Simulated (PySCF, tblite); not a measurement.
**C₅H₁₀BrNSi: geometry, infrared bands and NMR shifts**

Wanted: the infrared bands and NMR shifts of C₅H₁₀BrNSi (`C=CN(C)[SiH2]/C=C/Br`), by calculation.

The runs use tblite 0.8.0 and PySCF 2.14.0, with density-fitted response routines of our own; the level of theory stands in each step. All values are computed, except where a source is named. Atoms are numbered from 0 throughout.

### 1 The molecule as given

18 atoms, charge 0, multiplicity 1; geometry from: force field or distance geometry start.

Bonds of the start (Å): C0–C1 1.33, C1–N2 1.42, N2–C3 1.47, N2–Si4 1.76, Si4–C5 1.86, C5–C6 1.34, C6–Br7 1.93, C0–H8 1.08, C0–H9 1.08, C1–H10 1.09, C3–H11 1.11, C3–H12 1.14, C3–H13 1.11, Si4–H14 1.45, Si4–H15 1.46, C5–H16 1.09, C6–H17 1.11.

### 2 Geometry optimisation with GFN2-xTB

Job settings and geometry (Å):

```
{"job": {"kind": "relax", "xc": "GFN2-xTB", "basis": "xTB"}, "charge": 0, "multiplicity": 1}
C     -1.973500    -0.140000     1.796700
C     -1.829600    -0.533100     0.537200
N     -0.838700    -0.005100    -0.331300
C     -0.967400     1.428100    -0.651700
Si     0.467200    -0.942500    -1.050600
C      2.136900    -0.168200    -0.808900
C      2.723900    -0.302100     0.390100
Br     4.459000     0.458600     0.767700
H     -2.753200    -0.623200     2.369600
H     -1.385900     0.633100     2.266300
H     -2.465200    -1.322500     0.134400
H     -1.578400     1.560500    -1.565400
H     -1.552300     1.929000     0.189800
H      0.026100     1.921600    -0.730700
H      0.483400    -2.233300    -0.392800
H      0.236100    -1.163300    -2.479900
H      2.625300     0.381600    -1.615400
H      2.177400    -0.873100     1.163300
```

On the command line:

```console
> OMP_NUM_THREADS=1 python probes_run.py task.json out
```

The driver reads the jobs from task.json and runs them one after another.

The program printed:

```text
step      E/eV     max force
  0    -666.12168    1.579
  1    -666.24496    0.935
  2    -666.30227    0.750
  3    -666.33568    0.565
  4    -666.35627    0.290
  5    -666.36840    0.268
  6    -666.37802    0.235
  7    -666.38346    0.165
  8    -666.38857    0.183
  9    -666.39355    0.177
 10    -666.39876    0.184
 11    -666.40399    0.161
 12    -666.40860    0.171
 13    -666.41281    0.127
 14    -666.41617    0.154
 15    -666.41906    0.153
 16    -666.42225    0.170
 17    -666.42631    0.182
 18    -666.43098    0.183
 19    -666.43563    0.207
 20    -666.44021    0.183
 21    -666.44534    0.192
 22    -666.45262    0.228
 23    -666.46377    0.243
 24    -666.47660    0.309
 25    -666.48694    0.330
 26    -666.49576    0.304
 27    -666.50394    0.321
 28    -666.51158    0.193
 29    -666.51727    0.159
 30    -666.52009    0.162
 31    -666.52508    0.148
 32    -666.52937    0.140
 33    -666.53409    0.147
 34    -666.53941    0.158
 35    -666.54606    0.226
 36    -666.55662    0.318
 37    -666.56765    0.348
 38    -666.58486    0.410
 39    -666.59100    0.210
 40    -666.60222    0.259
 41    -666.60733    0.134
 42    -666.60972    0.124
 43    -666.61168    0.121
 44    -666.61403    0.117
 45    -666.61730    0.100
 46    -666.61994    0.103
 47    -666.62176    0.101
 48    -666.62302    0.121
 49    -666.62446    0.138
 50    -666.62640    0.111
 51    -666.62848    0.084
 52    -666.63013    0.089
 53    -666.63164    0.090
 54    -666.63345    0.107
 55    -666.63567    0.108
 56    -666.63755    0.198
 57    -666.64002    0.166
 58    -666.64276    0.157
 59    -666.64669    0.137
 60    -666.64946    0.105
 61    -666.65291    0.132
 62    -666.65565    0.116
 63    -666.65851    0.129
 64    -666.66100    0.210
 65    -666.66384    0.137
 66    -666.66771    0.135
 67    -666.67395    0.189
 68    -666.67779    0.154
 69    -666.68096    0.131
 70    -666.68277    0.104
 71    -666.68472    0.143
 72    -666.68659    0.117
 73    -666.68910    0.150
 74    -666.69201    0.182
 75    -666.69505    0.176
 76    -666.69891    0.154
 77    -666.70367    0.135
 78    -666.70819    0.142
 79    -666.71126    0.142
 80    -666.71347    0.112
 81    -666.71484    0.197
 82    -666.71676    0.103
 83    -666.71817    0.073
 84    -666.71930    0.068
 85    -666.72008    0.070
 86    -666.72150    0.070
 87    -666.72281    0.077
 88    -666.72389    0.072
 89    -666.72461    0.077
 90    -666.72517    0.068
 91    -666.72569    0.049
 92    -666.72626    0.059
 93    -666.72681    0.079
 94    -666.72733    0.104
 95    -666.72784    0.094
 96    -666.72841    0.060
 97    -666.72903    0.058
 98    -666.72961    0.049
 99    -666.73006    0.044
100    -666.73039    0.041
101    -666.73071    0.048
102    -666.73103    0.051
103    -666.73137    0.041
104    -666.73176    0.053
105    -666.73218    0.056
106    -666.73269    0.061
107    -666.73321    0.052
108    -666.73357    0.054
109    -666.73398    0.056
110    -666.73463    0.058
111    -666.73549    0.106
112    -666.73644    0.095
113    -666.73741    0.100
114    -666.73830    0.056
115    -666.73897    0.056
116    -666.73950    0.044
117    -666.73992    0.034
118    -666.74035    0.033
119    -666.74082    0.039
120    -666.74124    0.048
121    -666.74164    0.058
122    -666.74210    0.072
123    -666.74256    0.073
124    -666.74308    0.080
125    -666.74371    0.062
126    -666.74428    0.051
127    -666.74467    0.033
128    -666.74496    0.032
129    -666.74528    0.036
130    -666.74562    0.033
131    -666.74594    0.040
132    -666.74624    0.043
133    -666.74650    0.047
134    -666.74672    0.042
135    -666.74692    0.039
136    -666.74709    0.031
137    -666.74723    0.024
138    -666.74732    0.024
139    -666.74740    0.027
140    -666.74751    0.029
141    -666.74770    0.030
142    -666.74803    0.042
143    -666.74849    0.053
144    -666.74899    0.069
145    -666.74950    0.084
146    -666.74999    0.078
147    -666.75071    0.092
148    -666.75176    0.089
149    -666.75327    0.081
150    -666.75373    0.045
151    -666.75434    0.049
152    -666.75479    0.055
153    -666.75512    0.045
154    -666.75541    0.039
155    -666.75565    0.036
156    -666.75592    0.038
157    -666.75619    0.036
158    -666.75650    0.034
159    -666.75682    0.052
160    -666.75701    0.033
161    -666.75711    0.025
162    -666.75716    0.013
163    -666.75719    0.013
164    -666.75721    0.010
165    -666.75723    0.010
166    -666.75724    0.010
167    -666.75726    0.007
```

Hardware: 1 thread of Arm Neoverse V2, shared host.

Along the way: (not every step is listed)

| step | energy from step 0 (eV) | largest force (eV/Å) |
| --- | --- | --- |
| 0 | 0.0000 | 1.5791 |
| 1 | -0.1233 | 0.9354 |
| 2 | -0.1806 | 0.7499 |
| 3 | -0.2140 | 0.5655 |
| 4 | -0.2346 | 0.2903 |
| 5 | -0.2467 | 0.2682 |
| 6 | -0.2563 | 0.2355 |
| 7 | -0.2618 | 0.1647 |
| 8 | -0.2669 | 0.1827 |
| 23 | -0.3421 | 0.2428 |
| 38 | -0.4632 | 0.4097 |
| 53 | -0.5100 | 0.0899 |
| 68 | -0.5561 | 0.1539 |
| 83 | -0.5965 | 0.0732 |
| 98 | -0.6079 | 0.0486 |
| 113 | -0.6157 | 0.0999 |
| 128 | -0.6233 | 0.0324 |
| 143 | -0.6268 | 0.0528 |
| 158 | -0.6348 | 0.0341 |
| 162 | -0.6355 | 0.0131 |
| 163 | -0.6355 | 0.0130 |
| 164 | -0.6355 | 0.0104 |
| 165 | -0.6356 | 0.0103 |
| 166 | -0.6356 | 0.0100 |
| 167 | -0.6356 | 0.0072 |

Close pairs (by a distance rule), those that changed most:

| bond | before (Å) | after (Å) | change (Å) |
| --- | --- | --- | --- |
| C3–H12 | 1.141 | 1.093 | -0.048 |
| C1–N2 | 1.419 | 1.382 | -0.037 |
| Si4–C5 | 1.856 | 1.889 | +0.033 |
| N2–Si4 | 1.761 | 1.731 | -0.030 |
| C6–H17 | 1.106 | 1.078 | -0.028 |
| N2–C3 | 1.474 | 1.447 | -0.028 |
| C6–Br7 | 1.932 | 1.905 | -0.026 |
| C3–H13 | 1.112 | 1.087 | -0.025 |

The end geometry stands in the next job.

### 3 Harmonic vibrations with GFN2-xTB

Job settings and geometry (Å):

```
{"job": {"kind": "ir", "xc": "GFN2-xTB", "basis": "xTB"}, "charge": 0, "multiplicity": 1}
C     -2.567787    -0.050434     1.390732
C     -1.641627    -0.680462     0.678939
N     -0.628079    -0.109268    -0.067738
C     -0.581074     1.336524    -0.088462
Si     0.364809    -1.031736    -1.144789
C      2.153559    -0.453000    -0.958472
C      2.629986     0.105091     0.137104
Br     4.436405     0.676871     0.337472
H     -3.293345    -0.615427     1.946341
H     -2.649021     1.018912     1.453316
H     -1.623865    -1.760592     0.654384
H     -1.492614     1.749890    -0.528384
H     -0.479900     1.727182     0.926857
H      0.270440     1.667043    -0.677944
H      0.240300    -2.431646    -0.745452
H     -0.010311    -0.826070    -2.551369
H      2.817039    -0.613131    -1.796919
H      2.046325     0.296568     1.022728
```

The program printed:

```text
mode    cm-1     km/mol
  1      24.5      0.71
  2      56.6      1.41
  3      80.2      0.51
  4     109.7      0.92
  5     146.8      1.39
  6     210.7      0.55
  7     218.0      0.88
  8     234.3      0.14
  9     269.5      2.81
 10     300.9      8.65
 11     341.4      9.12
 12     474.0     12.40
 13     494.5     98.32
 14     594.4      9.35
 15     639.8      1.32
 16     653.5      0.10
 17     681.5     12.80
 18     695.1     39.49
 19     714.9    151.20
 20     765.7    290.00
 21     809.6    311.02
 22     816.5     23.61
 23     988.9     11.14
 24     996.4     21.89
 25     998.8     71.68
 26    1054.8     86.85
 27    1098.7      0.33
 28    1178.9      7.22
 29    1222.1     90.80
 30    1256.0    108.69
 31    1261.9     97.79
 32    1337.0     22.68
 33    1405.9     27.41
 34    1425.3     24.24
 35    1480.6      4.10
 36    1506.6     14.47
 37    1624.2    299.84
 38    1701.2    242.82
 39    2200.3    331.71
 40    2280.7    243.22
 41    2944.6     39.12
 42    2968.4     24.16
 43    3033.6     29.01
 44    3065.5     15.06
 45    3068.2     38.35
 46    3087.2     17.02
 47    3131.7     12.62
 48    3154.0     48.56
```

Which atoms move in the most intense modes:

| cm⁻¹ | km/mol | atoms |
| --- | --- | --- |
| 715 | 151.2 | H14 29 %, H15 29 %, C5 20 % |
| 766 | 290.0 | H15 45 %, H14 41 % |
| 810 | 311.0 | C5 30 %, Si4 30 %, H14 11 % |
| 1256 | 108.7 | N2 48 %, C1 21 % |
| 1624 | 299.8 | C5 52 %, C6 45 % |
| 1701 | 242.8 | C1 53 %, C0 37 % |
| 2200 | 331.7 | H15 96 % |
| 2281 | 243.2 | H14 96 % |

### 4 Shielding tensors: PBE0/pcSseg-1

The job, as its differences from that of step 3:

```diff
@@ -1,2 +1,2 @@
-{"job": {"kind": "ir", "xc": "GFN2-xTB", "basis": "xTB"}, "charge": 0, "multiplicity": 1}
+{"job": {"kind": "nmr", "xc": "PBE0", "basis": "pcSseg-1"}, "charge": 0, "multiplicity": 1}
 C     -2.567787    -0.050434     1.390732
```

Method: GIAO PBE0/pcSseg-1 NMR shielding, non-relativistic, gas phase.

The program printed:

```text
coarse grid: 69488 points
cycle   1  E = -3113.8200031803  dE = -3.118e-01  |g| = 8.088e-01  |ddm| = 3.924e+00
cycle   2  E = -3113.8010671393  dE =  1.894e-02  |g| = 6.319e-01  |ddm| = 8.744e-01
cycle   3  E = -3113.8673630866  dE = -6.630e-02  |g| = 2.282e-01  |ddm| = 6.439e-01
cycle   4  E = -3113.8795911898  dE = -1.223e-02  |g| = 7.236e-02  |ddm| = 2.214e-01
cycle   5  E = -3113.8807750042  dE = -1.184e-03  |g| = 1.469e-02  |ddm| = 6.858e-02
cycle   6  E = -3113.8808231697  dE = -4.817e-05  |g| = 3.945e-03  |ddm| = 1.529e-02
cycle   7  E = -3113.8808266433  dE = -3.474e-06  |g| = 9.956e-04  |ddm| = 3.765e-03
final grid: 145752 points
cycle   8  E = -3113.8808465343  dE =  3.541e-08  |g| = 1.157e-03  |ddm| = 2.444e-03
cycle   9  E = -3113.8808463445  dE =  1.898e-07  |g| = 1.449e-03  |ddm| = 2.147e-03
cycle  10  E = -3113.8808468468  dE = -5.023e-07  |g| = 1.243e-04  |ddm| = 1.254e-03
cycle  11  E = -3113.8808468508  dE = -3.978e-09  |g| = 1.918e-05  |ddm| = 1.353e-04
cycle  12  E = -3113.8808468508  dE = -6.094e-11  |g| = 8.289e-06  |ddm| = 2.231e-05
converged SCF energy = -3113.8808468508

GIAO shielding tensors (ppm)
atom      isotropic    diamagn.    paramagn.     s11        s22        s33       span
  0 C      100.003     255.167    -155.164     13.344    111.187    175.477    162.133
  1 C       39.652     251.149    -211.498    -71.572     59.274    131.254    202.826
  2 N      193.635     330.908    -137.273    130.912    219.508    230.484     99.572
  3 C      154.113     248.308     -94.194    130.151    152.807    179.382     49.231
  4 Si     382.239     882.851    -500.612    342.803    366.016    437.898     95.094
  5 C       48.642     262.058    -213.417    -57.270     54.831    148.364    205.633
  6 C       38.236     252.441    -214.205    -72.550     60.563    126.696    199.246
  7 Br    1936.168    3119.972   -1183.804   1302.511   1694.837   2811.157   1508.646
  8 H       27.625      28.535      -0.910     25.599     25.822     31.454      5.856
  9 H       27.725      32.414      -4.689     24.914     25.418     32.841      7.927
 10 H       25.232      31.488      -6.255     21.580     24.808     29.309      7.730
 11 H       29.163      30.986      -1.823     25.405     26.012     36.071     10.666
 12 H       29.133      32.469      -3.337     25.388     27.029     34.981      9.593
 13 H       28.741      32.572      -3.831     23.708     29.809     32.707      8.999
 14 H       26.659      30.878      -4.219     23.489     25.470     31.017      7.529
 15 H       26.641      30.228      -3.587     22.802     24.826     32.295      9.493
 16 H       25.403      30.232      -4.830     22.837     23.937     29.435      6.598
 17 H       25.011      32.177      -7.166     19.878     23.108     32.049     12.171
```

Run time: 60 s. Hardware: 1 thread of Arm Neoverse V2, shared host; peak memory 0.95 GiB.

Shifts follow as δ = σ(reference) − σ, with reference shieldings (ppm) from runs at the same level and on the same kind of geometry: 1H TMS 31.72, 13C TMS 186.9, 29Si TMS 349.2, 15N NH3 267.7, 79Br HBr 2622. The references are single molecules in the gas phase, so shifts against H2O, NH3, PH3, H3PO4 or CFCl3 are not on the usual liquid scales and can be off by tens of ppm. Atoms listed in one row are averaged.

| atoms | environment | σ (ppm) | δ (ppm) | δ scaled to CDCl3 |
| --- | --- | --- | --- | --- |
| C6 | alkene CH | 38.2 | 148.7 | 128.4 |
| C1 | alkene carbon bearing nitrogen | 39.7 | 147.3 | 141.8 |
| C5 | alkene CH | 48.6 | 138.3 | 133.0 |
| C0 | β carbon of an enol-ether or enamine type C=C | 100.0 | 86.9 | 82.9 |
| C3 | methyl carbon bonded to N | 154.1 | 32.8 | 30.1 |
| H17 | hydrogen on an alkene CH | 25.01 | 6.71 | 6.43 |
| H10 | hydrogen on an alkene carbon bearing nitrogen | 25.23 | 6.48 | 6.22 |
| H16 | hydrogen on an alkene CH | 25.40 | 6.31 | 6.06 |
| H14, H15 | hydrogen on a silicon bonded to C, N | 26.65 | 5.07 | – |
| H8 | hydrogen on a β carbon of an enol-ether or enamine type C=C | 27.62 | 4.09 | 3.96 |
| H9 | hydrogen on a β carbon of an enol-ether or enamine type C=C | 27.72 | 3.99 | 3.87 |
| H11, H12, H13 | hydrogen on a methyl carbon bonded to N | 29.01 | 2.70 | 2.66 |
| N2 | enamine nitrogen | 193.6 | 74.1 | – |
| Si4 | silicon bonded to C, N, 2 H | 382.2 | -33.1 | – |
| Br7 | bromine bonded to C | 1936 | 686 | – |

The scaled column applies a straight-line fit of computed shieldings to shifts measured in CDCl3, with any fitted terms for Cl, Br or S neighbours (root-mean-square error 0.16 ppm for H, 1.9 ppm for C).

The run also stored atomic charges by several schemes (e):

| atoms | Mulliken | IAO | Hirshfeld | ESP fit |
| --- | --- | --- | --- | --- |
| C0 | -0.27 | -0.43 | -0.16 | -0.61 |
| C1 | 0.08 | -0.04 | -0.01 | -0.10 |
| N2 | -0.78 | -0.45 | -0.14 | -0.01 |
| C3 | -0.08 | -0.31 | -0.06 | -0.43 |
| Si4 | 0.85 | 0.90 | 0.39 | 0.45 |
| C5 | -0.38 | -0.45 | -0.15 | -0.15 |
| C6 | -0.13 | -0.18 | -0.03 | -0.35 |
| Br7 | -0.11 | 0.00 | -0.03 | -0.03 |

Mayer bond orders: C0–C1 1.90, C1–N2 1.05, N2–C3 0.94, N2–Si4 0.92, Si4–C5 0.85, C5–C6 1.86, C6–Br7 1.04.

The fields below are evaluated on a grid from the run's orbitals.

Frontier orbitals at PBE0/pcSseg-1, with the share of their density that lies nearest to each atom:

| orbital | energy (eV) | lies on |
| --- | --- | --- |
| HOMO | -6.14 | C0 32 %; N2 32 %; C1 11 % |
| LUMO | -0.94 | C5, C6 about 28 % each; H16, H17 about 7 % each; Si4 7 % |

ELF in a plane through or near 5 of the atoms.

Ten even steps from '0' (0.00) to '9' (1.00):
```
0000000000000000000000000000
0000000000000000000000000000
0000000000000000000000000000
0000000000025620000000000000
0000000000169961000000000000
0000000000169960000000000000
0000015522312120022110000000
0000069976718242244331000000
0000059983961386757763100000
0000003742763734747764200000
0002200278620476414673100000
0026652267400155203997100000
0036875234200389811999200000
0025787211000299930898100000
0013676300000199940010000000
0001455200000079710000000000
0000011000000000000000000000
0000000000000000000000000000
0000000000000000000000000000
0000000000000000000000000000
```
The map spans 13.4 Å across and 10.1 Å up, centred on the molecule. Atoms in the plane (x, y in Å): N2 (0.6, 0.2), Si4 (-0.7, 1.3), C5 (-2.4, 0.4), H9 (3.0, -1.1), H12 (0.8, -1.8).

On the surface of density 0.002 e/bohr³ the electrostatic potential runs from -0.83 V near C0 to 1.18 V near H14.

### 5 Summary of results

| quantity | value |
| --- | --- |
| strongest single infrared mode (GFN2-xTB) | 2200 cm⁻¹, 332 km/mol |
| zero-point energy (GFN2-xTB) | 84.1 kcal/mol |
| 13C shifts against TMS (PBE0/pcSseg-1) | 148.7, 147.3, 138.3, 86.9, 32.8 ppm |
| 1H shifts against TMS (PBE0/pcSseg-1, means over atoms taken as alike) | 6.71, 6.48, 6.31, 5.07, 4.09, 3.99, 2.70 ppm |
| 15N shifts against NH3 (PBE0/pcSseg-1) | 74.1 ppm |
| 29Si shifts against TMS (PBE0/pcSseg-1) | -33.1 ppm |
| 79Br shifts against HBr (PBE0/pcSseg-1) | 686 ppm |
| surface potential, least and greatest | -0.83 V and 1.18 V |

**Reading.** The optimisation took 167 steps and gained 0.636 eV; among the close pairs (by a distance rule), C3–H12 changed most, from 1.141 to 1.093 Å. No mode is imaginary among the 48: a minimum at this level. The strongest single mode, at 2200 cm⁻¹, moves mainly H15. GFN2-xTB is a fitted tight-binding method: band positions and strengths are rough. Its intensities can rank the bands wrongly. C6 stands next to heavy halogen, whose spin-orbit shielding this run leaves out, so the computed shift lies too far downfield, most of all for carbon beside Br or I. At PBE0/pcSseg-1: The widest tensor belongs to Br7: span 1509 ppm, with a paramagnetic part of -1184 ppm. At PBE0/pcSseg-1, counted by nearest atom on the grid, the HOMO lies on C0 32 %; N2 32 %, the LUMO on C5, C6 about 28 % each; H16, H17 about 7 % each. Spin-orbit coupling is left out, which matters for shieldings and couplings at and beside the heavy atoms.
